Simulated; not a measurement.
# TiSi3O8: the cell at several levels of theory, part 2 of 3

The system is TiSi3O8 built on the rutile host prototype, a generated structure that needn't be the ground state.

Plane waves. Earlier steps stand in the parts before.

### Step 3. Relaxation with r2SCAN

Start: the result of step 2.

File input.yaml:

```yaml
crystal:
  lattice:
    - [3.0929592093, -3.0417126786, 0.0]
    - [3.0929592093, 3.0417126786, 0.0]
    - [0.0, 0.0, 5.5427673367]
  atoms:
    - { symbol: Ti, position: [0.5, 0.5, 0.0] }
    - { symbol: Si, position: [0.0, 0.0, 0.7444511462] }
    - { symbol: O, position: [0.1813282153, 0.1813282153, 0.0] }
    - { symbol: O, position: [0.8186717847, 0.8186717847, 0.0] }
    - { symbol: O, position: [0.699945411, 0.300054589, 0.7326065748] }
    - { symbol: O, position: [0.300054589, 0.699945411, 0.7326065748] }
    - { symbol: Si, position: [0.5, 0.5, 0.5] }
    - { symbol: Si, position: [0.0, 0.0, 0.2555488538] }
    - { symbol: O, position: [0.1935194319, 0.1935194319, 0.5] }
    - { symbol: O, position: [0.8064805681, 0.8064805681, 0.5] }
    - { symbol: O, position: [0.699945411, 0.300054589, 0.2673934252] }
    - { symbol: O, position: [0.300054589, 0.699945411, 0.2673934252] }
kpoints:
  mp_grid: { grid: [6, 6, 4] }
hamiltonian:
  xc: r2scan
scf:
  occupations: { method: fermi_dirac, width: 0.02 }
relax:
  f_tol: 0.005
  cell: {}
output:
  write_density: true
  write_potential: true
  elf: true
  volumetric_format: npy
```

What it wrote:

```text
Engine: dft, x86_64-unknown-linux-gnu
Pseudopotentials: kind: paw
Pseudopotential: Ti, paw, valence charge 12, recommended cutoff 500 eV (meta_gga), Ti.paw
Pseudopotential: Si, paw, valence charge 4, recommended cutoff 500 eV (meta_gga), Si.paw
Pseudopotential: O, paw, valence charge 6, recommended cutoff 500 eV (meta_gga), O.paw
Functional definition: r2SCAN
  parameter k0 = 0.174
  parameter k1 = 0.065
  parameter a1 = 4.9479
  exchange = r2scan_x(k0 = k0, k1 = k1, a1 = a1)
  correlation = r2scan_c
Crystal: 12 atoms, lattice volume = 104.292 Å³
Basis set: ecut = 500 eV, 2625 PW (Γ), exchange–correlation on 128×128×180 points (64 copies of the dense FFT grid, shifted against one another)
Bands: 48, of which v1, the nominal top of the filled ones, is band 36 counted from 1 (35 counted from 0)
Symmetry: 8 space group operations
Space group: Cmmm (ITA 65), of the structure as read, at distance tolerance 4.7e-5 Å
k-points: 39 of 144
Non-local potential: Ti, projectors of the file, l = 0: 3, l = 1: 2, l = 2: 3, l = 3: 1
Non-local potential: Si, projectors of the file, l = 0: 2, l = 1: 2, l = 2: 2
Non-local potential: O, projectors of the file, l = 0: 2, l = 1: 2, l = 2: 1
PAW form: soft (Blöchl's): semilocal exchange-correlation on the pseudo side does not see the compensation charge
PAW frozen core: Ti, regenerated for the run's functional (the file was generated under x = pbe(κ = 0.804, μ = 0.2195149727645171), c = pbe(β = 0.06672455060314922))
PAW frozen core: Si, regenerated for the run's functional (the file was generated under x = pbe(κ = 0.804, μ = 0.2195149727645171), c = pbe(β = 0.06672455060314922))
PAW frozen core: O, regenerated for the run's functional (the file was generated under x = pbe(κ = 0.804, μ = 0.2195149727645171), c = pbe(β = 0.06672455060314922))
PAW one-centre angular grid: Ti, 590 points (default); XC on 160 Gauss nodes
PAW one-centre angular grid: Si, 302 points (default); XC on 160 Gauss nodes
PAW one-centre angular grid: O, 302 points (default); XC on 160 Gauss nodes
Initial density: superposition of atomic densities (neutral atoms: chi_scale 0, normalization atom), corrected by the library's trained network
Initial wavefunctions: pseudopotential atomic-orbital guess
Functional: x = r2scan, c = r2scan; τ floored in thin density (d = 2e-4 eV/Å³)
SCF iter   1: F=—  HF=-8983.973459 eV  |F-HF|=—  |Δ(HF+E_count)|=         —  Δρ=1.85e-2  dr2=4.39e-1  dr2_τ=8.87e-1  ethr=1.77e-3  ⟨swp⟩=7.1  Hψ=8573  notcnv=0  defer=8
preconditioner: auto → Resta (q_TF=auto, 2.565 Å⁻¹)  ε∞=4.3  [insulator: Δε(μ)=2.724 eV  Ē_g=15.977 eV  σ=0.020 eV  W_gap=1.00  n_scr=28 (ndim 8)  ℏωp=29.1 eV  f_vac=0.000  D(μ)=0.00/eV (n_scr^D=0)  ε∞_Penn≈4.3]
SCF iter   2: F=—  HF=-8984.367716 eV  |F-HF|=—  |Δ(HF+E_count)|=   3.94e-1  Δρ=8.47e-3  dr2=4.33e-2  dr2_τ=1.42e-2  ethr=6.10e-4  ⟨swp⟩=3.0  Hψ=3929  notcnv=0  defer=253
SCF iter   3: F=—  HF=-8984.366557 eV  |F-HF|=—  |Δ(HF+E_count)|=   1.16e-3  Δρ=4.52e-3  dr2=1.32e-2  dr2_τ=8.78e-4  ethr=6.01e-5  ⟨swp⟩=2.6  Hψ=1903  notcnv=0  defer=253
SCF iter   4: F=—  HF=-8984.365978 eV  |F-HF|=—  |Δ(HF+E_count)|=   5.79e-4  Δρ=1.54e-3  dr2=1.71e-3  dr2_τ=2.27e-4  ethr=1.83e-5  ⟨swp⟩=2.0  Hψ=2770  notcnv=0  defer=253
SCF iter   5: F=—  HF=-8984.365689 eV  |F-HF|=—  |Δ(HF+E_count)|=   2.88e-4  Δρ=3.61e-4  dr2=1.04e-4  dr2_τ=8.70e-6  ethr=2.37e-6  ⟨swp⟩=2.0  Hψ=2965  notcnv=0  defer=253
SCF iter   6: F=—  HF=-8984.365443 eV  |F-HF|=—  |Δ(HF+E_count)|=   2.46e-4  Δρ=1.78e-4  dr2=3.63e-5  dr2_τ=2.42e-6  ethr=1.45e-7  ⟨swp⟩=2.0  Hψ=2839  notcnv=0  defer=253
SCF iter   7: F=—  HF=-8984.365691 eV  |F-HF|=—  |Δ(HF+E_count)|=   2.48e-4  Δρ=5.46e-5  dr2=4.07e-6  dr2_τ=8.04e-8  ethr=5.04e-8  ⟨swp⟩=2.5  Hψ=3001  notcnv=0  defer=253
SCF iter   8: F=-8984.365691 eV  HF=-8984.365691 eV  |F-HF|=2.10e-8  |Δ(HF+E_count)|=   6.08e-7  Δρ=7.77e-6  dr2=6.00e-8  dr2_τ=4.43e-9  ethr=1.39e-10  ⟨swp⟩=8.0  Hψ=13733  notcnv=0
SCF 1 converged in 8 iterations: F = -8984.365691 eV  dr2 = 6.00e-8
relax step   1: F+E_penalty+E_count = -8984.36569052 eV  Δ(F+E_penalty+E_count) = +0.000e0 eV  max|allowed force component| = 1.471e-1 eV/Å  Δτ_max = 0.0000 Å  P = -8.270 GPa  Ω = 104.292 Å³  (8 SCF iters, dr2 threshold 1.00e-7 eV, accepted)
Crystal: 12 atoms, lattice volume = 102.715 Å³
Basis set: ecut = 500 eV, 2573 PW (Γ), exchange–correlation on 128×128×180 points (64 copies of the dense FFT grid, shifted against one another)
Initial density: handed on by an earlier stage of this run
Initial wavefunctions: those handed on with the density
iter 1 solved again at ethr=1.11e-5 eV; its pass at ethr=3.10e-3 eV (dr2=8.02e-3 eV) is discarded
SCF iter   1: F=—  HF=-8984.418133 eV  |F-HF|=—  |Δ(HF+E_count)|=         —  Δρ=3.06e-3  dr2=8.31e-3  dr2_τ=1.61e-2  ethr=1.11e-5  ⟨swp⟩=4.0  Hψ=8000  notcnv=0
preconditioner: auto → Resta (q_TF=auto, 2.571 Å⁻¹)  ε∞=4.4  [insulator: Δε(μ)=2.245 eV  Ē_g=15.931 eV  σ=0.020 eV  W_gap=1.00  n_scr=28 (ndim 8)  ℏωp=29.3 eV  f_vac=0.000  D(μ)=0.00/eV (n_scr^D=0)  ε∞_Penn≈4.4]
SCF iter   2: F=—  HF=-8984.426779 eV  |F-HF|=—  |Δ(HF+E_count)|=   8.65e-3  Δρ=1.14e-3  dr2=1.39e-3  dr2_τ=1.25e-4  ethr=1.11e-5  ⟨swp⟩=2.3  Hψ=3519  notcnv=0
SCF iter   3: F=—  HF=-8984.426746 eV  |F-HF|=—  |Δ(HF+E_count)|=   3.33e-5  Δρ=4.11e-4  dr2=1.47e-4  dr2_τ=1.10e-5  ethr=1.93e-6  ⟨swp⟩=2.1  Hψ=2855  notcnv=0
SCF iter   4: F=—  HF=-8984.426790 eV  |F-HF|=—  |Δ(HF+E_count)|=   4.41e-5  Δρ=2.12e-4  dr2=5.37e-5  dr2_τ=5.40e-6  ethr=2.04e-7  ⟨swp⟩=2.0  Hψ=3434  notcnv=0
SCF iter   5: F=—  HF=-8984.426782 eV  |F-HF|=—  |Δ(HF+E_count)|=   8.22e-6  Δρ=5.22e-5  dr2=2.74e-6  dr2_τ=2.43e-7  ethr=7.45e-8  ⟨swp⟩=2.7  Hψ=3237  notcnv=0
SCF iter   6: F=-8984.426781 eV  HF=-8984.426782 eV  |F-HF|=9.51e-8  |Δ(HF+E_count)|=   9.15e-9  Δρ=1.69e-5  dr2=2.31e-7  dr2_τ=2.78e-8  ethr=1.67e-9  ⟨swp⟩=9.1  Hψ=12099  notcnv=0
SCF 2 converged in 6 iterations: F = -8984.426781 eV  dr2 = 2.31e-7
relax step   2: F+E_penalty+E_count = -8984.42678141 eV  Δ(F+E_penalty+E_count) = -6.109e-2 eV  max|allowed force component| = 1.246e-1 eV/Å  Δτ_max = 0.0013 Å  P = -4.089 GPa  Ω = 102.715 Å³  energy of the carried Pulay correction = +1.035e-3 eV  (6 SCF iters, dr2 threshold 1.20e-6 eV, accepted)
Crystal: 12 atoms, lattice volume = 101.125 Å³
Basis set: ecut = 500 eV, 2561 PW (Γ), exchange–correlation on 128×128×180 points (64 copies of the dense FFT grid, shifted against one another)
iter 1 solved again at ethr=1.26e-5 eV; its pass at ethr=3.10e-3 eV (dr2=9.06e-3 eV) is discarded
SCF iter   1: F=—  HF=-8984.440306 eV  |F-HF|=—  |Δ(HF+E_count)|=         —  Δρ=3.43e-3  dr2=9.33e-3  dr2_τ=2.28e-2  ethr=1.26e-5  ⟨swp⟩=4.2  Hψ=8024  notcnv=0
preconditioner: auto → Resta (q_TF=auto, 2.578 Å⁻¹)  ε∞=4.4  [insulator: Δε(μ)=2.266 eV  Ē_g=16.127 eV  σ=0.020 eV  W_gap=1.00  n_scr=28 (ndim 8)  ℏωp=29.5 eV  f_vac=0.000  D(μ)=0.00/eV (n_scr^D=0)  ε∞_Penn≈4.4]
SCF iter   2: F=—  HF=-8984.449156 eV  |F-HF|=—  |Δ(HF+E_count)|=   8.85e-3  Δρ=1.26e-3  dr2=1.48e-3  dr2_τ=2.11e-4  ethr=1.26e-5  ⟨swp⟩=2.6  Hψ=3548  notcnv=0
SCF iter   3: F=—  HF=-8984.449152 eV  |F-HF|=—  |Δ(HF+E_count)|=   4.65e-6  Δρ=5.98e-4  dr2=3.17e-4  dr2_τ=3.05e-5  ethr=2.05e-6  ⟨swp⟩=3.0  Hψ=3497  notcnv=0
SCF iter   4: F=—  HF=-8984.449204 eV  |F-HF|=—  |Δ(HF+E_count)|=   5.24e-5  Δρ=2.34e-4  dr2=4.75e-5  dr2_τ=4.68e-6  ethr=4.41e-7  ⟨swp⟩=2.8  Hψ=3254  notcnv=0
SCF iter   5: F=—  HF=-8984.449203 eV  |F-HF|=—  |Δ(HF+E_count)|=   1.57e-6  Δρ=4.60e-5  dr2=1.82e-6  dr2_τ=2.31e-7  ethr=6.59e-8  ⟨swp⟩=2.0  Hψ=3119  notcnv=0
SCF iter   6: F=-8984.449203 eV  HF=-8984.449203 eV  |F-HF|=1.03e-7  |Δ(HF+E_count)|=   1.60e-7  Δρ=1.93e-5  dr2=2.52e-7  dr2_τ=4.40e-8  ethr=1.67e-9  ⟨swp⟩=9.9  Hψ=12580  notcnv=0
SCF 3 converged in 6 iterations: F = -8984.449203 eV  dr2 = 2.52e-7
relax step   3: F+E_penalty+E_count = -8984.44920257 eV  Δ(F+E_penalty+E_count) = -2.242e-2 eV  max|allowed force component| = 4.034e-2 eV/Å  Δτ_max = 0.0054 Å  P = +0.278 GPa  Ω = 101.125 Å³  energy of the carried Pulay correction = +2.095e-3 eV  (6 SCF iters, dr2 threshold 1.20e-6 eV, accepted)
[... 9 lines left out ...]
relax step   4: F+E_penalty+E_count = -8984.44947375 eV  Δ(F+E_penalty+E_count) = -2.712e-4 eV  max|allowed force component| = 2.052e-2 eV/Å  Δτ_max = 0.0008 Å  P = +0.069 GPa  Ω = 101.170 Å³  energy of the carried Pulay correction = +2.065e-3 eV  (4 SCF iters, dr2 threshold 8.98e-7 eV, accepted)
[... 9 lines left out ...]
relax step   5: F+E_penalty+E_count = -8984.44955858 eV  Δ(F+E_penalty+E_count) = -8.483e-5 eV  max|allowed force component| = 2.653e-2 eV/Å  Δτ_max = 0.0019 Å  P = -0.014 GPa  Ω = 101.159 Å³  energy of the carried Pulay correction = +2.072e-3 eV  (5 SCF iters, dr2 threshold 1.80e-7 eV, accepted)
[... 8 lines left out ...]
relax step   6: F+E_penalty+E_count = -8984.44959935 eV  Δ(F+E_penalty+E_count) = -4.076e-5 eV  max|allowed force component| = 2.218e-3 eV/Å  Δτ_max = 0.0008 Å  P = +0.002 GPa  Ω = 101.156 Å³  energy of the carried Pulay correction = +2.074e-3 eV  (4 SCF iters, dr2 threshold 4.40e-8 eV, accepted)
[... 9 lines left out ...]
relax step   7: F+E_penalty+E_count = -8984.44718171 eV  Δ(F+E_penalty+E_count) = +2.418e-3 eV  max|allowed force component| = 2.164e-3 eV/Å  Δτ_max = 0.0000 Å  P = +0.031 GPa  Ω = 101.156 Å³  stress off target by 5.48e-2 GPa  SCF on the basis re-selected at this cell (its energy is not comparable with the rows above)  (5 SCF iters)
[... 9 lines left out ...]
relax step   8: F+E_penalty+E_count = -8984.44717596 eV  Δ(F+E_penalty+E_count) = +5.743e-6 eV  max|allowed force component| = 7.778e-4 eV/Å  Δτ_max = 0.0000 Å  P = +0.002 GPa  Ω = 101.167 Å³  energy of the carried Pulay correction = -7.666e-6 eV  (4 SCF iters, dr2 threshold 7.51e-9 eV, accepted)
iter 1 solved again at ethr=1.57e-7 eV; its pass at ethr=3.10e-3 eV (dr2=1.13e-4 eV) is discarded
SCF iter   1: F=—  HF=-8984.446924 eV  |F-HF|=—  |Δ(HF+E_count)|=         —  Δρ=2.47e-6  dr2=6.07e-9  dr2_τ=6.58e-10  ethr=1.57e-7  ⟨swp⟩=4.0  Hψ=14278  notcnv=0
eigensolver tolerance schedule: the retry pair's looser diagonalisation over-reported the residual by 18689.26 of it (diagonalisation noise at 18.74 of the residual, at the tolerance the schedule requests for it); recorded, not acted on — ethr = c·dr2/N_el stays at c = 1.0e-1
SCF iter   2: F=—  HF=-8984.447180 eV  |F-HF|=—  |Δ(HF+E_count)|=   2.56e-4  Δρ=1.95e-6  dr2=2.27e-9  dr2_τ=6.22e-10  ethr=8.42e-12  ⟨swp⟩=3.6  Hψ=4613  notcnv=0
SCF iter   3: F=—  HF=-8984.447180 eV  |F-HF|=—  |Δ(HF+E_count)|=  2.75e-10  Δρ=8.38e-7  dr2=4.24e-10  dr2_τ=5.85e-11  ethr=3.15e-12  ⟨swp⟩=2.4  Hψ=2913  notcnv=0
SCF iter   4: F=-8984.447180 eV  HF=-8984.447180 eV  |F-HF|=4.00e-11  |Δ(HF+E_count)|=  1.00e-10  Δρ=3.03e-7  dr2=9.91e-11  dr2_τ=1.05e-11  ethr=1.00e-12  ⟨swp⟩=9.3  Hψ=9802  notcnv=0
SCF 9 converged in 4 iterations: F = -8984.447180 eV  dr2 = 9.91e-11
relax step   9: F+E_penalty+E_count = -8984.44717996 eV  Δ(F+E_penalty+E_count) = -4.001e-6 eV  max|allowed force component| = 7.732e-4 eV/Å  Δτ_max = 0.0000 Å  P = +0.002 GPa  Ω = 101.167 Å³  stress off target by 2.83e-3 GPa  SCF on the basis re-selected at this cell (its energy is not comparable with the rows above)  (4 SCF iters)
basis re-selected at this cell: Δ(F+E_penalty+E_count) = -4.001e-6 eV, ΔP = -0.000 GPa vs the last step (what re-selecting the basis moved, of the pressure what is left beyond the Pulay correction that the steps carried, after the strain that the cell walked since its last selection, with what the two solves' SCF thresholds leave and, on support functions, any second-order correction that the steps lacked; it is no measure of the basis error at this ecutwfc). This SCF's stress stands 2.83e-3 GPa from its target on what of the cell is left free (relax.cell.stress_tol is 5.00e-2 GPa) and its largest allowed force component is 7.73e-4 eV/Å (relax.f_tol is 5.00e-3 eV/Å): within both
SCF converged after 4 iterations
Free energy (F): -8984.447180 eV
Harris-Foulkes:  -8984.447180 eV  (|F-HF|=4.00e-11)
Internal energy: -8984.447180 eV  (E = F + TS)
E sigma→0 (E₀):  -8984.447180 eV
Fermi energy:    10.943993 eV
--- Per-component energies (eV) ---
  E_band       = -147.187036
  E_kinetic    = 1854.584092
  E_local      = -3443.689764  (includes V_loc(G=0)·N_el)
  E_nonlocal   = 442.271259
  E_hartree    = 1280.947517
  E_xc         = -846.791050
  E_vxc        = -1146.407177  (∫ρ·V_xc dr)
  E_paw        = -3898.117234  (= ΣΔE_a)
  E_vpaw       = -486.533910  (= ΣTr[D̂ρ^β])
  E_aug_tail   = 0.008955  (compensation charges beyond the density's cutoff)
  E_vtau       = 70.684180  (kinetic-family band-sum trace: ∫τ·v_τ [+ j·A + Jᵃ·Aᵃ] dr)
  E_ewald      = -4372.922670
  E_core_change = -0.738283  (= ΣΔE_core)
  E_smearing   = -0.000000  (= −TS)
  E_closure    = -0.000000  (closes the sum)
  Σ components = -8984.447180   (vs F -8984.447180, Δ=0.00e0)
--- Forces (eV/Å), atoms counted from 1 ---
  atom   1  Ti     0.00000000     0.00000000     0.00000000
  atom   2  Si     0.00000000     0.00000000     0.00077325
  atom   3  O     -0.00012374     0.00000000     0.00000000
  atom   4  O      0.00012374     0.00000000     0.00000000
  atom   5  O      0.00000000    -0.00004379    -0.00040287
  atom   6  O      0.00000000     0.00004379    -0.00040287
  atom   7  Si     0.00000000     0.00000000     0.00000000
  atom   8  Si     0.00000000     0.00000000    -0.00077325
  atom   9  O      0.00017562     0.00000000     0.00000000
  atom  10  O     -0.00017562     0.00000000     0.00000000
  atom  11  O      0.00000000    -0.00004379     0.00040287
  atom  12  O      0.00000000     0.00004379     0.00040287
  max |Σ_I F_I| component: 6.88e-18 eV/Å
--- Stress (GPa, compression-positive) ---
        0.001947       0.000000       0.000000
        0.000000       0.002825       0.000000
        0.000000       0.000000       0.001119
  P = ⅓ Tr σ = 0.0020 GPa (0.020 kbar)
--- Band table (eV; the first three rows and the last of 39) ---
  k-point 0: bands = ["-49.6278", "-25.0506", "-24.8769", "-24.7407", "-12.6644", "-10.4955", "-9.9304", "-9.6189", "-9.3781", "-9.3549", "-9.2260", "-8.5224", "-0.6448", "0.7208", "2.8296", "3.1732", "3.3773", "3.8513", "3.8793", "4.1393", "4.2067", "4.6397", "4.7266", "4.9246", "5.3726", "5.9710", "6.7832", "6.8400", "6.8960", "6.9043", "7.5345", "7.6542", "8.2138", "9.0665", "9.1387", "9.8348", "12.0643", "13.1877", "13.2365", "15.3304", "15.9694", "16.1963", "18.6310", "19.6093", "19.6791", "21.2734", "21.5106", "22.5937"]
  k-point 1: bands = ["-49.6278", "-25.0519", "-24.8768", "-24.7407", "-12.4745", "-11.0275", "-9.7838", "-9.7191", "-9.3207", "-9.1730", "-9.0938", "-8.5992", "-0.7115", "0.9476", "2.7712", "3.4023", "3.8017", "3.9128", "3.9707", "4.0671", "4.1827", "4.4147", "4.4892", "4.8786", "5.4312", "5.6749", "6.2260", "6.4174", "6.7483", "7.5019", "7.7976", "7.9769", "8.0709", "8.9026", "8.9139", "9.6853", "12.2735", "13.1440", "13.2151", "15.3746", "15.9268", "16.6809", "19.1823", "19.5348", "20.4015", "21.4314", "21.8751", "21.9795"]
  k-point 2: bands = ["-49.6278", "-25.0533", "-24.8767", "-24.7406", "-12.1206", "-11.5879", "-9.8817", "-9.6231", "-9.2485", "-9.0580", "-8.9832", "-8.6906", "-0.7543", "1.1579", "3.1047", "3.2768", "3.6431", "3.9774", "4.1300", "4.1372", "4.1537", "4.6572", "4.7366", "4.8182", "5.0273", "5.3763", "5.6312", "6.4058", "6.6994", "7.0980", "8.1404", "8.2551", "8.4887", "8.6534", "8.8218", "9.3517", "12.4554", "13.0991", "13.1940", "15.4233", "15.6894", "17.4809", "19.0374", "20.7875", "21.3343", "21.3617", "21.4263", "21.7592"]
  k-point 38: bands = ["-49.6274", "-25.0509", "-24.8822", "-24.7480", "-11.0843", "-10.8218", "-10.4118", "-10.1158", "-9.8627", "-9.5130", "-9.2605", "-8.8791", "0.6350", "0.7237", "1.9148", "2.9208", "3.0487", "3.5081", "3.7209", "3.7938", "4.3757", "5.0928", "5.1217", "5.3299", "6.4194", "6.4450", "6.5273", "7.5602", "7.5994", "7.6658", "7.8992", "7.9549", "7.9568", "8.2645", "8.3375", "8.4358", "12.6213", "12.6856", "13.1444", "15.3806", "15.8378", "18.3381", "18.6798", "19.5575", "21.5235", "21.9539", "22.7846", "22.8058"]
--- Relaxed structure (7 steps of the walk, 7 accepted, 2 SCFs on fresh bases) ---
  F+E_penalty+E_count = -8984.44717996 eV   max|allowed force component| = 7.732e-4 eV/Å   (the final SCF, on the basis selected at the relaxed cell)
  cell:  # Å, volume = 101.1668 Å³
    - [3.057662320852387, -3.005709219646538, 0.0]
    - [3.057662320852387, 3.005709219646538, 0.0]
    - [0.0, 0.0, 5.503912429995794]
  atoms:
    - { symbol: Ti, position: [0.5, 0.5, -7.335249524006313e-21] }
    - { symbol: Si, position: [-2.8237782982031584e-20, 2.225854063505464e-20, 0.7440767507975132] }
    - { symbol: O, position: [0.18154540032111294, 0.18154540032111294, -7.335249524006313e-21] }
    - { symbol: O, position: [0.8184545996788872, 0.8184545996788872, -7.335249524006313e-21] }
    - { symbol: O, position: [0.7009396437884182, 0.2990603562115818, 0.7320322572495533] }
    - { symbol: O, position: [0.2990603562115818, 0.7009396437884182, 0.7320322572495533] }
    - { symbol: Si, position: [0.5, 0.5, 0.49999999999999994] }
    - { symbol: Si, position: [-2.8237782982031584e-20, 2.225854063505464e-20, 0.25592324920248677] }
    - { symbol: O, position: [0.19450660894333177, 0.19450660894333177, 0.49999999999999994] }
    - { symbol: O, position: [0.8054933910566682, 0.8054933910566682, 0.49999999999999994] }
    - { symbol: O, position: [0.7009396437884182, 0.2990603562115818, 0.26796774275044644] }
    - { symbol: O, position: [0.2990603562115818, 0.7009396437884182, 0.26796774275044644] }
```

Run time: 11 s. Hardware: 1 × NVIDIA H100 80GB HBM3 with 2 threads of AMD EPYC 7R13 (Zen 3), shared host; peak host memory 1.4 GiB.

The steps:

```tsv
step	energy change (meV/atom)	largest force (eV/Å)	pressure (GPa)	volume (Å³/atom)
1	0.0	0.1471	-8.27	8.691
2	-5.1	0.1246	-4.09	8.560
3	-7.0	0.0403	0.28	8.427
4	-7.0	0.0205	0.07	8.431
5	-7.0	0.0265	-0.01	8.430
6	-7.0	0.0022	0.00	8.430
7	-6.8	0.0022	0.03	8.430
8	-6.8	0.0008	0.00	8.431
9	-6.8	0.0008	0.00	8.431
```

Step 7 solves the same cell on a plane-wave basis chosen anew, so the energy can jump there without a move.

The table lists every geometry solved, with passes on a fresh basis, whose energies don't compare exactly with the rows above.

```
                       before  after   change
                a (Å)   6.083  6.011  -1.18 %
                b (Å)   6.186  6.115  -1.14 %
                c (Å)   5.543  5.504  -0.70 %
     volume (Å³/atom)   8.691  8.431  -3.00 %
shortest distance (Å)   1.773  1.758  -0.83 %
          space group    Cmmm   Cmmm     same
```

The maps below are laid out on this run's own conventional cell (a, b, c = 6.011, 6.115, 5.504 Å).

Density in a lattice plane of the grid's cell (edges 6.01 and 5.50 Å, at 0.000 of the third edge), which holds Ti and Si and O.

Ten even steps from ' ' (0.04 e/Å³) to '@' (9.98 e/Å³):
```
                  ..--**%%**--..                
                    ..::--::..                  
            ..::::..          ..::::..          
          ::==**++::..      ..::++**==::        
        ..::++##**--..      ..--**##++::..      
          ..--====::..      ..::====--..        
            ........          ........          
                                                
                                                
                                                
            ........          ........          
          ..--====::..      ..::====--..        
        ..::++##**--..      ..--**##++::..      
          ::==**++::..      ..::++**==::        
            ..::::..          ..::::..          
                    ..::--::..                  
                  ..--**%%**--..                
                  ..++%%@@%%++..                
```
Columns run along the first of these edges and rows up along the second, over one cell in 24 and 18 even steps from the bottom left corner. Atoms in the plane (fractional): Ti at (0.50, 0.00), Si at (0.00, 0.74), O at (0.70, 0.73), O at (0.30, 0.73), Si at (0.50, 0.50), Si at (0.00, 0.26), O at (0.70, 0.27), O at (0.30, 0.27).

ELF in the same plane.

Values, 10 rows by 12 columns:
```
0.20 0.14 0.11 0.51 0.41 0.42 0.59 0.42 0.41 0.51 0.11 0.14
0.11 0.17 0.72 0.74 0.76 0.56 0.06 0.56 0.76 0.74 0.72 0.17
0.18 0.23 0.83 0.64 0.52 0.73 0.15 0.73 0.52 0.64 0.83 0.23
0.17 0.13 0.27 0.69 0.81 0.71 0.10 0.71 0.81 0.69 0.27 0.13
0.13 0.08 0.03 0.05 0.17 0.09 0.50 0.09 0.17 0.05 0.03 0.08
0.17 0.13 0.27 0.69 0.81 0.71 0.10 0.71 0.81 0.69 0.27 0.13
0.18 0.23 0.83 0.64 0.52 0.73 0.15 0.73 0.52 0.64 0.83 0.23
0.11 0.17 0.72 0.74 0.76 0.56 0.06 0.56 0.76 0.74 0.72 0.17
0.20 0.14 0.11 0.51 0.41 0.42 0.59 0.42 0.41 0.51 0.11 0.14
0.10 0.08 0.03 0.03 0.04 0.57 0.00 0.57 0.04 0.03 0.03 0.08
```
Columns run along the first of these edges and rows up along the second, over one cell in 12 and 10 even steps from the bottom left corner. Atoms in the plane (fractional): Ti at (0.50, 0.00), Si at (0.00, 0.74), O at (0.70, 0.73), O at (0.30, 0.73), Si at (0.50, 0.50), Si at (0.00, 0.26), O at (0.70, 0.27), O at (0.30, 0.27).

Both are smooth fields of the valence electrons: close to the nuclei they are not physical.

Maxima of ELF outside the ion cores: 0.87 on the O–Si line, 0.7 Å from O; 0.86 beside O, off the lines to its neighbours, 0.6 Å from O; 0.85 on the O–Ti line, 0.6 Å from O.

[end of part 2 of 3]
